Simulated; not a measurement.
**BiF4: what a guessed cell relaxes into**

The task: take a trial cell of BiF4 to zero force and stress.

Program: an electronic-structure code. Level of theory: DFT PBE, scalar-relativistic, plane waves, PAW. These are calculated values, not measurements.

2 further runs of the same task are left out: 1 that didn't finish, 1 set aside as unsound or not needed.

**1. The starting structure**

Symmetry: P4/mmm, No. 123, tetragonal system. Conventional cell: a = 4.440 Å, b = 4.440 Å, c = 4.942 Å, α = 90.00°, β = 90.00°, γ = 90.00°. Bi (site symmetry 4/mmm) has 12 F at 3.14 to 3.32 Å as nearest neighbours. F (site symmetry 4mm) has 1 F at 1.08 Å as nearest neighbours. F (site symmetry 4/mmm) has 2 F at 1.39 Å as nearest neighbours. Around F (site symmetry 4/mmm) lie 2 F at 1.08 Å.

As a file:

```xyz
5
Lattice="4.4403 0.0000 0.0000 0.0000 4.4403 0.0000 0.0000 0.0000 4.9415" Properties=species:S:1:pos:R:3 pbc="T T T"
Bi    2.2201    2.2201    0.0000
F     0.0000    0.0000    1.0824
F     0.0000    0.0000    3.8591
F     0.0000    0.0000    2.4708
F     0.0000    0.0000    0.0000
```

Recipe of the guess: random cell by space group and Wyckoff sites (P4/mmm, No. 123). Its size is a rough estimate.

**2. The guess as it stands, on a coarse mesh**

input.yaml

```yaml
crystal:
  lattice:
    - [4.44029427, 0.0, 0.0]
    - [0.0, 4.44029427, 0.0]
    - [0.0, 0.0, 4.94150828]
  atoms:
    - { symbol: Bi, position: [0.5, 0.5, 0.0] }
    - { symbol: F, position: [0.0, 0.0, 0.21903617] }
    - { symbol: F, position: [0.0, 0.0, 0.78096383] }
    - { symbol: F, position: [0.0, 0.0, 0.5] }
    - { symbol: F, position: [0.0, 0.0, 0.0] }
basis:
  ecutwfc: 420
kpoints:
  mp_grid: { grid: [4, 4, 4] }
hamiltonian:
  xc: pbe
scf:
  occupations: { method: gaussian, width: 0.1 }
  lower_state_search: "off"
output:
  forces: true
  stress: true
  eigenvalues: true
```

The run is started by

```bash
$ dft run input.yaml --threads 1 --pin off --max-ram 2048MiB --backend cpu --events-out ev --progress --plain --runs-dir out
```

The program printed, cut to the lines that bear on the results:

```text
[...]
SCF converged after 14 iterations
Free energy (F): -15591.623501 eV
[...]
E sigma→0 (E₀):  -15591.604596 eV
Entropy (-TS):   -0.037811 eV (-7.562 meV/atom)
Fermi energy:    4.338354 eV
[...]
--- Forces (eV/Å), atoms counted from 1 ---
  atom   1  Bi     0.00000000     0.00000000     0.00000000
  atom   2  F      0.00000000     0.00000000    35.74995246
  atom   3  F      0.00000000     0.00000000   -35.74995246
  atom   4  F     -0.00000000     0.00000000     0.00000000
  atom   5  F     -0.00000000    -0.00000000     0.00000000
[...]
--- Stress (GPa, compression-positive) ---
        2.291000       0.000000       0.000000
        0.000000       2.291000       0.000000
        0.000000       0.000000     263.979965
  P = ⅓ Tr σ = 89.5207 GPa (895.207 kbar)
--- Band table (eV; the first three rows and the last of 18) ---
  k-point 0: bands = ["-35.2913", "-29.6165", "-23.2122", "-18.2662", "-18.2516", "-18.2516", "-18.2373", "-18.2279", "-14.7992", "-11.5972", "-10.2323", "-10.2323", "-5.9399", "-3.9683", "-3.9683", "-1.6476", "-1.6476", "3.4168", "3.4168", "4.1958", "4.8261", "5.4188", "5.4188", [...]
[...]
```

Run time: 4.8 s. Hardware: 1 thread of Arm Neoverse V1, shared host; peak memory 0.32 GiB.

Read-out: pressure 89.5 GPa, largest force 35.75 eV/Å, gap on this mesh none (metal). A cheap, loose relaxation comes first.

**3. Coarse relaxation**

input.yaml, as its differences from that of step 2:

```diff
@@ -24 +24,6 @@
   eigenvalues: true
+relax:
+  adjacent_minimum: "off"
+  f_tol: 0.04
+  max_steps: 70
+  cell: { stress_tol: 0.4 }
```

The run is started by

```bash
$ dft run input.yaml --threads 1 --pin off --max-ram 2048MiB --backend cpu --events-out ev --progress --plain --runs-dir out
```

The program printed:

```text
Warning: RAYON_NUM_THREADS=1 ignored (pool sized by the plan → 1); use --threads N
Engine: dft, aarch64-unknown-linux-gnu
Pseudopotentials: kind: paw
Pseudopotential: Bi, paw, valence charge 15, recommended cutoff 420 eV (normal), Bi.paw
Pseudopotential: F, paw, valence charge 7, recommended cutoff 420 eV (normal), F.paw
Functional definition: PBE
  parameter kappa = 0.804
  parameter beta = 0.06672455060314922
  exchange = pbe_x(kappa = kappa, mu = beta*pi^2/3)
  correlation = pbe_c(beta = beta)
Crystal: 5 atoms, lattice volume = 97.428 Å³
Basis set: ecut = 420 eV, 1905 PW (Γ), exchange–correlation on 60×60×72 points (8 copies of the dense FFT grid, shifted against one another)
Bands: 27, of which v1, the nominal top of the filled ones, is band 22 counted from 1 (21 counted from 0)
Symmetry: 16 space group operations
Space group: P4/mmm (ITA 123), of the structure as read, at distance tolerance 4.6e-5 Å
k-points: 18 of 64
Non-local potential: Bi, projectors of the file, l = 0: 2, l = 1: 2, l = 2: 2, l = 3: 2
Non-local potential: F, projectors of the file, l = 0: 2, l = 1: 2, l = 2: 1
PAW form: soft (Blöchl's): semilocal exchange-correlation on the pseudo side does not see the compensation charge
PAW one-centre angular grid: Bi, 590 points (default); XC on 64 Gauss nodes
PAW one-centre angular grid: F, 110 points (default); XC on 64 Gauss nodes
Initial density: superposition of atomic densities (neutral atoms: chi_scale 0, normalization atom), corrected by the library's trained network
Initial wavefunctions: pseudopotential atomic-orbital guess
Functional: x = pbe(κ = 0.804, μ = 0.2195149727645171), c = pbe(β = 0.06672455060314922)
SCF iter   1: F=—  HF=-15591.784679 eV  |F-HF|=—  |Δ(HF+E_count)|=         —  Δρ=3.65e-2  dr2=1.01e0  ethr=1.77e-3  ⟨swp⟩=7.1  Hψ=2478  notcnv=0
preconditioner: auto → LDOS  [metal: Δε(μ)=0.106 eV  Ē_g=16.747 eV  σ=0.100 eV  W_gap=0.50  n_scr=26 (ndim 8)  ℏωp=22.9 eV  f_vac=0.220  D(μ)=2.45/eV (n_scr^D=18)  β→1.0]
SCF iter   2: F=—  HF=-15593.899688 eV  |F-HF|=—  |Δ(HF+E_count)|=    2.12e0  Δρ=1.36e-1  dr2=1.99e1  ethr=1.77e-3  ⟨swp⟩=3.5  Hψ=1148  notcnv=0  defer=14  recentre
SCF iter   3: F=—  HF=-15591.660166 eV  |F-HF|=—  |Δ(HF+E_count)|=    2.24e0  Δρ=2.04e-2  dr2=4.21e-1  ethr=1.77e-3  ⟨swp⟩=2.9  Hψ=1124  notcnv=0  defer=11
SCF iter   4: F=—  HF=-15591.683731 eV  |F-HF|=—  |Δ(HF+E_count)|=   2.36e-2  Δρ=3.31e-2  dr2=7.86e-1  ethr=9.79e-4  ⟨swp⟩=2.1  Hψ=697  notcnv=0  defer=14
SCF iter   5: F=—  HF=-15591.637234 eV  |F-HF|=—  |Δ(HF+E_count)|=   4.65e-2  Δρ=1.95e-2  dr2=3.30e-1  ethr=9.79e-4  ⟨swp⟩=1.1  Hψ=474  notcnv=0  defer=14
SCF iter   6: F=—  HF=-15591.629267 eV  |F-HF|=—  |Δ(HF+E_count)|=   7.97e-3  Δρ=1.37e-2  dr2=1.25e-1  ethr=7.67e-4  ⟨swp⟩=1.6  Hψ=483  notcnv=0  defer=14
SCF iter   7: F=—  HF=-15591.624740 eV  |F-HF|=—  |Δ(HF+E_count)|=   4.53e-3  Δρ=7.04e-3  dr2=3.25e-2  ethr=2.91e-4  ⟨swp⟩=1.0  Hψ=621  notcnv=0  defer=14
SCF iter   8: F=—  HF=-15591.623333 eV  |F-HF|=—  |Δ(HF+E_count)|=   1.41e-3  Δρ=7.80e-4  dr2=2.04e-4  ethr=7.55e-5  ⟨swp⟩=1.1  Hψ=473  notcnv=0  defer=14
SCF iter   9: F=—  HF=-15591.623424 eV  |F-HF|=—  |Δ(HF+E_count)|=   9.04e-5  Δρ=1.87e-3  dr2=3.12e-3  ethr=4.74e-7  ⟨swp⟩=2.1  Hψ=794  notcnv=0  defer=14
SCF iter  10: F=—  HF=-15591.623313 eV  |F-HF|=—  |Δ(HF+E_count)|=   1.11e-4  Δρ=8.11e-5  dr2=3.70e-6  ethr=4.74e-7  ⟨swp⟩=1.2  Hψ=475  notcnv=0  defer=14
SCF iter  11: F=—  HF=-15591.623502 eV  |F-HF|=—  |Δ(HF+E_count)|=   1.89e-4  Δρ=1.97e-4  dr2=3.40e-5  ethr=8.61e-9  ⟨swp⟩=2.4  Hψ=849  notcnv=0  defer=14
SCF iter  12: F=—  HF=-15591.623501 eV  |F-HF|=—  |Δ(HF+E_count)|=   6.72e-7  Δρ=2.38e-5  dr2=4.04e-7  ethr=8.61e-9  ⟨swp⟩=1.9  Hψ=492  notcnv=0  defer=14
SCF iter  13: F=—  HF=-15591.623501 eV  |F-HF|=—  |Δ(HF+E_count)|=   6.99e-8  Δρ=2.97e-5  dr2=6.31e-7  ethr=9.39e-10  ⟨swp⟩=2.2  Hψ=606  notcnv=0  defer=14
SCF iter  14: F=-15591.623501 eV  HF=-15591.623501 eV  |F-HF|=3.44e-8  |Δ(HF+E_count)|=   1.85e-8  Δρ=9.95e-6  dr2=5.43e-8  ethr=2.33e-10  ⟨swp⟩=8.5  Hψ=2092  notcnv=0
SCF 1 converged in 14 iterations: F = -15591.623501 eV  dr2 = 5.43e-8
relax step   1: F+E_penalty+E_count = -15591.62350103 eV  Δ(F+E_penalty+E_count) = +0.000e0 eV  max|allowed force component| = 3.575e1 eV/Å  Δτ_max = 0.0000 Å  P = +89.521 GPa  Ω = 97.428 Å³  (14 SCF iters, dr2 threshold 1.00e-7 eV, accepted)
[... from here on, the SCF cycles and remarks between the steps are left out ...]
relax step   2: F+E_penalty+E_count = -15602.66760432 eV  Δ(F+E_penalty+E_count) = -1.104e1 eV  max|allowed force component| = 9.810e0 eV/Å  Δτ_max = 0.1018 Å  P = +61.256 GPa  Ω = 102.397 Å³  energy of the carried Pulay correction = -1.937e-2 eV  (13 SCF iters, dr2 threshold 5.00e-7 eV, accepted)
relax step   3: F+E_penalty+E_count = -15607.91234519 eV  Δ(F+E_penalty+E_count) = -5.245e0 eV  max|allowed force component| = 4.298e0 eV/Å  Δτ_max = 0.0294 Å  P = +45.163 GPa  Ω = 107.076 Å³  energy of the carried Pulay correction = -3.675e-2 eV  (10 SCF iters, dr2 threshold 5.00e-7 eV, accepted)
relax step   4: F+E_penalty+E_count = -15611.43751243 eV  Δ(F+E_penalty+E_count) = -3.525e0 eV  max|allowed force component| = 1.041e0 eV/Å  Δτ_max = 0.0203 Å  P = +29.567 GPa  Ω = 111.414 Å³  energy of the carried Pulay correction = -5.217e-2 eV  (10 SCF iters, dr2 threshold 5.00e-7 eV, accepted)
relax step   5: F+E_penalty+E_count = -15613.68381201 eV  Δ(F+E_penalty+E_count) = -2.246e0 eV  max|allowed force component| = 1.502e-1 eV/Å  Δτ_max = 0.0085 Å  P = +17.894 GPa  Ω = 115.499 Å³  energy of the carried Pulay correction = -6.612e-2 eV  (10 SCF iters, dr2 threshold 5.00e-7 eV, accepted)
relax step   6: F+E_penalty+E_count = -15615.18149314 eV  Δ(F+E_penalty+E_count) = -1.498e0 eV  max|allowed force component| = 3.586e-1 eV/Å  Δτ_max = 0.0042 Å  P = +10.762 GPa  Ω = 118.484 Å³  energy of the carried Pulay correction = -7.598e-2 eV  (17 SCF iters, dr2 threshold 5.00e-7 eV, accepted)
relax step   7: F+E_penalty+E_count = -15616.29627506 eV  Δ(F+E_penalty+E_count) = -1.115e0 eV  max|allowed force component| = 4.146e-1 eV/Å  Δτ_max = 0.0076 Å  P = +4.209 GPa  Ω = 119.153 Å³  energy of the carried Pulay correction = -7.816e-2 eV  (14 SCF iters, dr2 threshold 5.00e-7 eV, accepted)
relax step   8: F+E_penalty+E_count = -15617.29795230 eV  Δ(F+E_penalty+E_count) = -1.002e0 eV  max|allowed force component| = 5.602e-1 eV/Å  Δτ_max = 0.0106 Å  P = -1.458 GPa  Ω = 113.751 Å³  energy of the carried Pulay correction = -6.021e-2 eV  (11 SCF iters, dr2 threshold 5.00e-7 eV, accepted)
relax step   9: F+E_penalty+E_count = -15618.02073833 eV  Δ(F+E_penalty+E_count) = -7.228e-1 eV  max|allowed force component| = 5.486e-1 eV/Å  Δτ_max = 0.0107 Å  P = -3.895 GPa  Ω = 104.580 Å³  energy of the carried Pulay correction = -2.757e-2 eV  (9 SCF iters, dr2 threshold 5.00e-7 eV, accepted)
relax step  10: F+E_penalty+E_count = -15618.50277097 eV  Δ(F+E_penalty+E_count) = -4.820e-1 eV  max|allowed force component| = 1.103e0 eV/Å  Δτ_max = 0.0107 Å  P = -2.354 GPa  Ω = 94.176 Å³  energy of the carried Pulay correction = +1.322e-2 eV  (10 SCF iters, dr2 threshold 5.00e-7 eV, accepted)
relax step  11: F+E_penalty+E_count = -15618.91858768 eV  Δ(F+E_penalty+E_count) = -4.158e-1 eV  max|allowed force component| = 7.803e-1 eV/Å  Δτ_max = 0.0271 Å  P = +0.302 GPa  Ω = 84.607 Å³  energy of the carried Pulay correction = +5.486e-2 eV  (9 SCF iters, dr2 threshold 5.00e-7 eV, accepted)
relax step  12: F+E_penalty+E_count = -15618.82447437 eV  Δ(F+E_penalty+E_count) = +9.411e-2 eV  max|allowed force component| = 1.209e0 eV/Å  Δτ_max = 0.0270 Å  P = +2.198 GPa  Ω = 78.756 Å³  energy of the carried Pulay correction = +8.256e-2 eV  (10 SCF iters, dr2 threshold 5.00e-7 eV, rejected (line search))
relax step  13: F+E_penalty+E_count = -15618.94953722 eV  Δ(F+E_penalty+E_count) = -3.095e-2 eV  max|allowed force component| = 4.379e-2 eV/Å  Δτ_max = 0.0111 Å  P = +0.413 GPa  Ω = 82.904 Å³  energy of the carried Pulay correction = +6.274e-2 eV  (13 SCF iters, accepted)
relax step  14: F+E_penalty+E_count = -15618.94776231 eV  Δ(F+E_penalty+E_count) = +1.775e-3 eV  max|allowed force component| = 1.188e-2 eV/Å  Δτ_max = 0.0006 Å  P = -0.096 GPa  Ω = 83.440 Å³  energy of the carried Pulay correction = +6.024e-2 eV  (7 SCF iters, dr2 threshold 5.00e-7 eV, accepted)
relax step  15: F+E_penalty+E_count = -15620.57642145 eV  Δ(F+E_penalty+E_count) = -1.629e0 eV  max|allowed force component| = 9.524e-1 eV/Å  Δτ_max = 0.0000 Å  P = +15.171 GPa  Ω = 83.440 Å³  stress off target by 4.23e1 GPa  SCF on the basis re-selected at this cell (its energy is not comparable with the rows above)  (11 SCF iters)
relax step  16: F+E_penalty+E_count = -15621.08601915 eV  Δ(F+E_penalty+E_count) = -5.096e-1 eV  max|allowed force component| = 5.029e-1 eV/Å  Δτ_max = 0.0165 Å  P = +10.606 GPa  Ω = 85.905 Å³  energy of the carried Pulay correction = -8.095e-3 eV  (8 SCF iters, dr2 threshold 5.00e-7 eV, accepted)
relax step  17: F+E_penalty+E_count = -15621.50460276 eV  Δ(F+E_penalty+E_count) = -4.186e-1 eV  max|allowed force component| = 1.665e-1 eV/Å  Δτ_max = 0.0203 Å  P = +5.556 GPa  Ω = 89.423 Å³  energy of the carried Pulay correction = -1.930e-2 eV  (8 SCF iters, dr2 threshold 5.00e-7 eV, accepted)
relax step  18: F+E_penalty+E_count = -15621.69275010 eV  Δ(F+E_penalty+E_count) = -1.881e-1 eV  max|allowed force component| = 7.298e-2 eV/Å  Δτ_max = 0.0178 Å  P = +1.503 GPa  Ω = 92.773 Å³  energy of the carried Pulay correction = -2.923e-2 eV  (8 SCF iters, dr2 threshold 5.00e-7 eV, accepted)
relax step  19: F+E_penalty+E_count = -15621.71471800 eV  Δ(F+E_penalty+E_count) = -2.197e-2 eV  max|allowed force component| = 3.960e-2 eV/Å  Δτ_max = 0.0087 Å  P = +0.206 GPa  Ω = 93.830 Å³  energy of the carried Pulay correction = -3.187e-2 eV  (7 SCF iters, dr2 threshold 5.00e-7 eV, accepted)
relax step  20: F+E_penalty+E_count = -15621.71463663 eV  Δ(F+E_penalty+E_count) = +8.137e-5 eV  max|allowed force component| = 5.150e-3 eV/Å  Δτ_max = 0.0027 Å  P = -0.016 GPa  Ω = 94.073 Å³  energy of the carried Pulay correction = -3.255e-2 eV  (6 SCF iters, dr2 threshold 5.00e-7 eV, accepted)
relax step  21: F+E_penalty+E_count = -15621.84127555 eV  Δ(F+E_penalty+E_count) = -1.266e-1 eV  max|allowed force component| = 3.903e-2 eV/Å  Δτ_max = 0.0000 Å  P = +2.074 GPa  Ω = 94.073 Å³  stress off target by 4.05e0 GPa  SCF on the basis re-selected at this cell (its energy is not comparable with the rows above)  (9 SCF iters)
relax step  22: F+E_penalty+E_count = -15621.85729706 eV  Δ(F+E_penalty+E_count) = -1.602e-2 eV  max|allowed force component| = 1.929e-2 eV/Å  Δτ_max = 0.0060 Å  P = +0.477 GPa  Ω = 96.655 Å³  energy of the carried Pulay correction = -9.843e-3 eV  (8 SCF iters, dr2 threshold 5.00e-7 eV, accepted)
relax step  23: F+E_penalty+E_count = -15621.85381522 eV  Δ(F+E_penalty+E_count) = +3.482e-3 eV  max|allowed force component| = 1.750e-3 eV/Å  Δτ_max = 0.0043 Å  P = -0.097 GPa  Ω = 97.794 Å³  energy of the carried Pulay correction = -1.503e-2 eV  (7 SCF iters, dr2 threshold 5.00e-7 eV, accepted)
relax step  24: F+E_penalty+E_count = -15621.87000308 eV  Δ(F+E_penalty+E_count) = -1.619e-2 eV  max|allowed force component| = 1.942e-3 eV/Å  Δτ_max = 0.0000 Å  P = -0.022 GPa  Ω = 97.794 Å³  stress off target by 6.18e-2 GPa  SCF on the basis re-selected at this cell (its energy is not comparable with the rows above)  (7 SCF iters)
basis re-selected at this cell: Δ(F+E_penalty+E_count) = -1.619e-2 eV, ΔP = +0.074 GPa vs the last step (what re-selecting the basis moved, of the pressure what is left beyond the Pulay correction that the steps carried, after the strain that the cell walked since its last selection, with what the two solves' SCF thresholds leave and, on support functions, any second-order correction that the steps lacked; it is no measure of the basis error at this ecutwfc). This SCF's stress stands 6.18e-2 GPa from its target on what of the cell is left free (relax.cell.stress_tol is 4.00e-1 GPa) and its largest allowed force component is 1.94e-3 eV/Å (relax.f_tol is 4.00e-2 eV/Å): within both
SCF converged after 7 iterations
Free energy (F): -15621.870003 eV
Harris-Foulkes:  -15621.870003 eV  (|F-HF|=8.33e-10)
Internal energy: -15621.850543 eV  (E = F + TS)
E sigma→0 (E₀):  -15621.860273 eV
Entropy (-TS):   -0.019460 eV (-3.892 meV/atom)
Fermi energy:    2.559285 eV
--- Per-component energies (eV) ---
  E_band       = -422.445874
  E_kinetic    = 1112.744526
  E_local      = -4886.210671  (includes V_loc(G=0)·N_el)
  E_nonlocal   = 855.774997
  E_hartree    = 1793.604135
  E_xc         = -466.029327
  E_vxc        = -547.017697  (∫ρ·V_xc dr)
  E_paw        = -11460.354639  (= ΣΔE_a)
  E_vpaw       = -544.953877  (= ΣTr[D̂ρ^β])
  E_aug_tail   = 0.007633  (compensation charges beyond the density's cutoff)
  E_ewald      = -2571.387197
  E_smearing   = -0.019460  (= −TS)
  E_closure    = 0.000000  (closes the sum)
  Σ components = -15621.870003   (vs F -15621.870003, Δ=0.00e0)
--- Forces (eV/Å), atoms counted from 1 ---
  atom   1  Bi     0.00000000     0.00000000     0.00000000
  atom   2  F      0.00000000     0.00000000     0.00194240
  atom   3  F      0.00000000     0.00000000    -0.00194240
  atom   4  F      0.00000000     0.00000000     0.00000000
  atom   5  F     -0.00000000     0.00000000     0.00000000
  max |Σ_I F_I| component: 2.17e-19 eV/Å
--- Stress (GPa, compression-positive) ---
       -0.002281       0.000000       0.000000
        0.000000      -0.002281       0.000000
        0.000000       0.000000      -0.061841
  P = ⅓ Tr σ = -0.0221 GPa (-0.221 kbar)
--- Band table (eV; the first three rows and the last of 18) ---
  k-point 0: bands = ["-22.6573", "-22.1093", "-21.9405", "-21.9388", "-21.9388", "-21.5149", "-20.5706", "-19.0699", "-17.3400", "-9.0196", "-4.5512", "-4.2824", "-4.2824", "-2.3262", "-0.7658", "-0.7658", "0.0652", "0.1186", "0.1186", "1.2591", "1.2591", "2.1181", "4.0956", "6.7964", "6.7964", "8.9854", "9.3311"]
[... 3 lines left out ...]
--- Relaxed structure (21 steps of the walk, 20 accepted, 3 SCFs on fresh bases) ---
  F+E_penalty+E_count = -15621.87000308 eV   max|allowed force component| = 1.942e-3 eV/Å   (the final SCF, on the basis selected at the relaxed cell)
  cell:  # Å, volume = 97.7935 Å³
    - [3.5134490390538584, 2.8791920779487686e-33, 0.0]
    - [5.666912092906729e-33, 3.5134490390538584, 0.0]
    - [0.0, 0.0, 7.922143962654688]
  atoms:
    - { symbol: Bi, position: [0.5, 0.5, 0.0] }
    - { symbol: F, position: [-3.317109930149577e-35, 1.3908035697552925e-35, 0.28334337390422104] }
    - { symbol: F, position: [-2.2809432688083605e-35, 1.4988148108966356e-35, 0.716656626095779] }
    - { symbol: F, position: [6.718934559233539e-36, 7.0937971020182e-36, 0.5] }
    - { symbol: F, position: [-1.983912355669667e-35, 7.776809362176691e-36, 0.0] }
```

Run time: 95 s. Hardware: 1 thread of Arm Neoverse V1, shared host; peak memory 0.35 GiB.

Relaxation path:

| step | energy from step 1 (eV/cell) | largest force component (eV/Å) | pressure (GPa) | volume (Å³) |
| --- | --- | --- | --- | --- |
| 1 | 0.0000 | 35.7499 | 89.52 | 97.43 |
| 2 | -11.0441 | 9.8098 | 61.26 | 102.40 |
| 3 | -16.2888 | 4.2975 | 45.16 | 107.08 |
| 4 | -19.8140 | 1.0408 | 29.57 | 111.41 |
| 5 | -22.0603 | 0.1502 | 17.89 | 115.50 |
| 6 | -23.5580 | 0.3586 | 10.76 | 118.48 |
| 7 | -24.6728 | 0.4146 | 4.21 | 119.15 |
| 8 | -25.6745 | 0.5602 | -1.46 | 113.75 |
| 9 | -26.3972 | 0.5486 | -3.90 | 104.58 |
| 10 | -26.8793 | 1.1034 | -2.35 | 94.18 |
| 11 | -27.2951 | 0.7803 | 0.30 | 84.61 |
| 12 | -27.2010 | 1.2088 | 2.20 | 78.76 |
| 13 | -27.3260 | 0.0438 | 0.41 | 82.90 |
| 14 | -27.3243 | 0.0119 | -0.10 | 83.44 |
| 15 | -28.9529 | 0.9524 | 15.17 | 83.44 |
| 16 | -29.4625 | 0.5029 | 10.61 | 85.91 |
| 17 | -29.8811 | 0.1665 | 5.56 | 89.42 |
| 18 | -30.0692 | 0.0730 | 1.50 | 92.77 |
| 19 | -30.0912 | 0.0396 | 0.21 | 93.83 |
| 20 | -30.0911 | 0.0052 | -0.02 | 94.07 |
| 21 | -30.2178 | 0.0390 | 2.07 | 94.07 |
| 22 | -30.2338 | 0.0193 | 0.48 | 96.66 |
| 23 | -30.2303 | 0.0018 | -0.10 | 97.79 |
| 24 | -30.2465 | 0.0019 | -0.02 | 97.79 |

Step 1 is the start. Steps 15, 21, 24 each repeat the geometry before them on a plane-wave basis chosen anew, so the energy can jump there without any move. Step 12 was tried and not accepted. The walk judges its steps with a correction for the finite basis (Pulay term) that this column leaves out, so accepted steps can climb here and lower ones be refused.

|  | before | after | change |
| --- | --- | --- | --- |
| a (Å) | 4.440 | 3.513 | -20.9 % |
| b (Å) | 4.440 | 3.513 | -20.9 % |
| c (Å) | 4.942 | 7.922 | +60.3 % |
| volume (Å³/atom) | 19.49 | 19.56 | +0.4 % |
| shortest distance (Å) | 1.082 | 1.716 | +58.6 % |
| space group (0.01 Å) | P4/mmm | P4/mmm | same |

Forces and stress were held to the start's 16 operations: a distortion of lower symmetry was not tested.

**4. Coarse relaxation, continued**

The end of the coarse run is made exact in the group found at a tolerance of 0.06 Å and reduced to its primitive cell.

input.yaml

```yaml
crystal:
  lattice:
    - [3.5134490391, 0.0, 0.0]
    - [0.0, 3.5134490391, 0.0]
    - [0.0, 0.0, 7.9221439627]
  atoms:
    - { symbol: Bi, position: [0.5, 0.5, 0.0] }
    - { symbol: F, position: [0.0, 0.0, 0.2833433739] }
    - { symbol: F, position: [0.0, 0.0, 0.7166566261] }
    - { symbol: F, position: [0.0, 0.0, 0.5] }
    - { symbol: F, position: [0.0, 0.0, 0.0] }
basis:
  ecutwfc: 420
kpoints:
  mp_grid: { grid: [6, 6, 2] }
hamiltonian:
  xc: pbe
scf:
  occupations: { method: gaussian, width: 0.1 }
  lower_state_search: "off"
output:
  forces: true
  stress: true
  eigenvalues: true
relax:
  adjacent_minimum: "off"
  f_tol: 0.04
  max_steps: 70
  cell: { stress_tol: 0.4 }
```

The run is started by

```bash
$ dft run input.yaml --threads 1 --pin off --max-ram 2048MiB --backend cpu --events-out ev --progress --plain --runs-dir out
```

The program printed, cut to the lines that bear on the results:

```text
[...]
relax step   3: F+E_penalty+E_count = -15621.91811850 eV  Δ(F+E_penalty+E_count) = -4.605e-3 eV  max|allowed force component| = 9.921e-3 eV/Å  Δτ_max = 0.0000 Å  P = -0.107 GPa  Ω = 98.861 Å³  stress off target by 2.08e-1 GPa  SCF on the basis re-selected at this cell (its energy is not [...]
SCF converged after 6 iterations
Free energy (F): -15621.918119 eV
[...]
E sigma→0 (E₀):  -15621.912543 eV
[...]
    - [2.9374295362898547e-34, 3.5314319097887843, 0.0]
    - [0.0, 0.0, 7.927247691536884]
  atoms:
    - { symbol: Bi, position: [0.5, 0.5, 0.0] }
    - { symbol: F, position: [1.3703983770322306e-36, 6.851991885161153e-37, 0.2832383613154205] }
    - { symbol: F, position: [-1.2333585393290075e-35, 6.851991885161153e-37, 0.7167616386845795] }
    - { symbol: F, position: [1.3703983770322306e-36, -2.7407967540644612e-36, 0.5] }
    - { symbol: F, position: [4.796394319612807e-36, 6.851991885161153e-37, 0.0] }
```

Run time: 11 s. Hardware: 1 thread of Arm Neoverse V1, shared host; peak memory 0.34 GiB.

(Continued in part 2 of 2.)
